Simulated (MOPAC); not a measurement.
# PM7- (COSMO water) run of C2H5BF− (SMILES C=C[BH2-]F)

Aim: the energy change on altering one bond length of C2H5BF− at PM7- (COSMO water), from 2 runs. 

The results are computed with MOPAC 23.2.5.

8 further runs of the same task are left out: 1 that didn't finish, 7 set aside as unsound or not needed.

## 1. The molecule

C2H5BF−: 9 atoms, total charge -1, spin state singlet. As SMILES, `C=C[BH2-]F`. The shape is that of a GFN2-xTB optimisation. This is one conformer, not always the lowest.

Bond lengths: C1–C2 1.324 Å, C2–B3 1.615 Å, B3–F4 1.447 Å, C1–H5 1.092 Å, C1–H6 1.081 Å, C2–H7 1.095 Å, B3–H8 1.227 Å, B3–H9 1.227 Å. Some angles: C1–C2–B3 128.0°, C2–B3–F4 111.6°, C1–C2–H7 116.8°, B3–C2–H7 115.2°, C2–C1–H5 124.3°, C2–C1–H6 120.8°, C2–B3–H8 109.6°, C2–B3–H9 109.8°, F4–B3–H8 107.8°, F4–B3–H9 107.9°.

## 2. Energy and forces at PM7- (COSMO water)

The input, calc.mop:

```
PM7- EPS=78.4 GRADIENTS 1SCF CHARGE=-1 AUX(PRECISION=9) THREADS=1

C=C[BH2-]F
C     0.000000  0    0.000000  0    0.000000  0   0   0   0
C     1.323543  1    0.000000  0    0.000000  0   1   0   0
B     1.614919  1  128.009960  1    0.000000  0   2   1   0
F     1.446827  1  111.592590  1    0.136620  1   3   2   1
H     1.092241  1  124.319240  1  179.993470  1   1   2   3
H     1.080544  1  114.864320  1 -179.740900  1   1   5   2
H     1.095212  1  116.754470  1  179.608790  1   2   1   6
H     1.226523  1  107.761260  1 -120.382280  1   3   4   2
H     1.227148  1  110.189350  1  117.480320  1   3   8   4
```

On the command line:

```sh
$ mopac calc.mop
```

calc.out, cut to the lines that bear on the results:

```text
MOPAC v23.2.5
PM7- CALCULATION RESULTS
[...]
           Empirical Formula: C2 H5 B F  =     9 atoms
      MOLECULAR POINT GROUP   :   Cs
[...]
     SCF FIELD WAS ACHIEVED
[...]
          FINAL HEAT OF FORMATION =       -180.27030 KCAL/MOL =    -754.25093 KJ/MOL
          VAN DER WAALS AREA      =        101.94 SQUARE ANGSTROMS
          DIELECTRIC ENERGY       =         -3.02501 EV
          COSMO AREA              =        101.94 SQUARE ANGSTROMS
          COSMO VOLUME            =         85.22 CUBIC ANGSTROMS
          GRADIENT NORM           =         48.28572          =       16.09524 PER ATOM
          IONIZATION POTENTIAL    =          9.841115 EV
          HOMO LUMO ENERGIES (EV) =         -9.841  1.363
          NO. OF FILLED LEVELS    =         12
          MOLECULAR WEIGHT        =         58.8699         POINT GROUP:  Cs
[...]
                             CARTESIAN COORDINATES
   1    C        0.000000000     0.000000000     0.000000000
   2    C        1.323543000     0.000000000     0.000000000
   3    B        2.318007617     1.272400685     0.000000000
   4    F        1.585922857     2.520338978     0.003207810
   5    H       -0.615809214    -0.902091683    -0.000102811
   6    H       -0.553542858     0.927979006     0.004539189
   7    H        1.816572512    -0.977960960     0.001893788
   8    H        3.018776982     1.247127333     1.006301259
   9    H        3.020475615     1.250063884    -1.005948305
           Empirical Formula: C2 H5 B F  =     9 atoms
      MOLECULAR POINT GROUP   :   Cs
[...]
              NET ATOMIC CHARGES AND DIPOLE CONTRIBUTIONS
  ATOM NO.   TYPE          CHARGE      No. of ELECS.   s-Pop       p-Pop
    1          C          -0.408753        4.4088     1.09113     3.31762
    2          C          -0.153734        4.1537     1.12041     3.03332
    3          B          -0.511369        3.5114     0.63792     2.87345
    4          F          -0.446174        7.4462     1.95998     5.48619
    5          H           0.141379        0.8586     0.85862
    6          H           0.141662        0.8583     0.85834
    7          H           0.115861        0.8841     0.88414
    8          H           0.060681        0.9393     0.93932
    9          H           0.060447        0.9396     0.93955
 DIPOLE           X         Y         Z       TOTAL
 POINT-CHG.    -1.747    -3.169     0.004     3.619
 HYBRID        -0.599     0.126     0.004     0.612
 SUM           -2.346    -3.043     0.008     3.842
[...]
 * JOB ENDED NORMALLY *
[...]
```

Wall time 0.02 s (1 thread of Intel Xeon 6975P-C (Granite Rapids), shared host).

## 3. The distorted shape at the same level

The input, mol.mop:

```
PM7- 1SCF CHARGE=-1 GRADIENTS EPS=78.4 AUX(PRECISION=6) THREADS=1
job C2H5BF
C=C[BH2-]F
C     0.000000  0    0.000000  0    0.000000  0   0   0   0
C     1.323543  1    0.000000  0    0.000000  0   1   0   0
B     1.614919  1  128.009960  1    0.000000  0   2   1   0
F     1.446827  1  111.592590  1    0.136620  1   3   2   1
H     0.983000  1  124.319260  1  179.993490  1   1   2   3
H     1.080544  1  114.864300  1 -179.740880  1   1   5   2
H     1.095212  1  116.754470  1   -0.117460  1   2   1   5
H     1.226523  1  107.761260  1 -120.382280  1   3   4   2
H     1.227148  1  110.189350  1  117.480320  1   3   8   4
```

On the command line:

```sh
$ mopac mol.mop
```

mol.out, cut to the lines that bear on the results:

```text
MOPAC v23.2.5
PM7- CALCULATION RESULTS
[...]
           Empirical Formula: C2 H5 B F  =     9 atoms
      MOLECULAR POINT GROUP   :   Cs
[...]
     SCF FIELD WAS ACHIEVED
[...]
          FINAL HEAT OF FORMATION =       -177.54462 KCAL/MOL =    -742.84671 KJ/MOL
          VAN DER WAALS AREA      =        101.78 SQUARE ANGSTROMS
          DIELECTRIC ENERGY       =         -3.00196 EV
          COSMO AREA              =        101.78 SQUARE ANGSTROMS
          COSMO VOLUME            =         85.05 CUBIC ANGSTROMS
          GRADIENT NORM           =         82.34848          =       27.44949 PER ATOM
          IONIZATION POTENTIAL    =          9.883783 EV
          HOMO LUMO ENERGIES (EV) =         -9.884  1.312
          NO. OF FILLED LEVELS    =         12
          MOLECULAR WEIGHT        =         58.8699         POINT GROUP:  Cs
[...]
              NET ATOMIC CHARGES AND DIPOLE CONTRIBUTIONS
  ATOM NO.   TYPE          CHARGE      No. of ELECS.   s-Pop       p-Pop
    1          C          -0.413782        4.4138     1.07228     3.34150
    2          C          -0.141633        4.1416     1.12170     3.01993
    3          B          -0.509644        3.5096     0.63787     2.87177
    4          F          -0.446110        7.4461     1.95999     5.48612
    5          H           0.128517        0.8715     0.87148
    6          H           0.144845        0.8552     0.85516
    7          H           0.116140        0.8839     0.88386
    8          H           0.060946        0.9391     0.93905
    9          H           0.060722        0.9393     0.93928
 DIPOLE           X         Y         Z       TOTAL
 POINT-CHG.    -1.567    -3.023     0.004     3.405
 HYBRID        -0.633     0.091     0.004     0.640
 SUM           -2.201    -2.933     0.008     3.667
[...]
 * JOB ENDED NORMALLY *
[...]
```

Run time: 0.02 s. Hardware: 1 thread of Intel Xeon 6975P-C (Granite Rapids), shared host.

## 4. Outcome

At PM7- (COSMO water):

| quantity | value |
| --- | --- |
| first shape: HOMO energy | -9.84 eV |
| first shape: LUMO energy | 1.36 eV |
| first shape: HOMO–LUMO gap | 11.20 eV |
| first shape: heat of formation | -180.3 kcal/mol |
| distorted shape: HOMO energy | -9.88 eV |
| distorted shape: LUMO energy | 1.31 eV |
| distorted shape: HOMO–LUMO gap | 11.20 eV |
| distorted shape: heat of formation | -177.5 kcal/mol |
| energy change with the C1–H5 bond shortened from 1.092 to 0.983 Å | 0.118 eV |

**Reading.** With the C1–H5 bond shortened from 1.092 to 0.983 Å the energy rises by 0.12 eV (2.7 kcal/mol). The first shape isn't relaxed at this level, so the change isn't measured from a minimum.
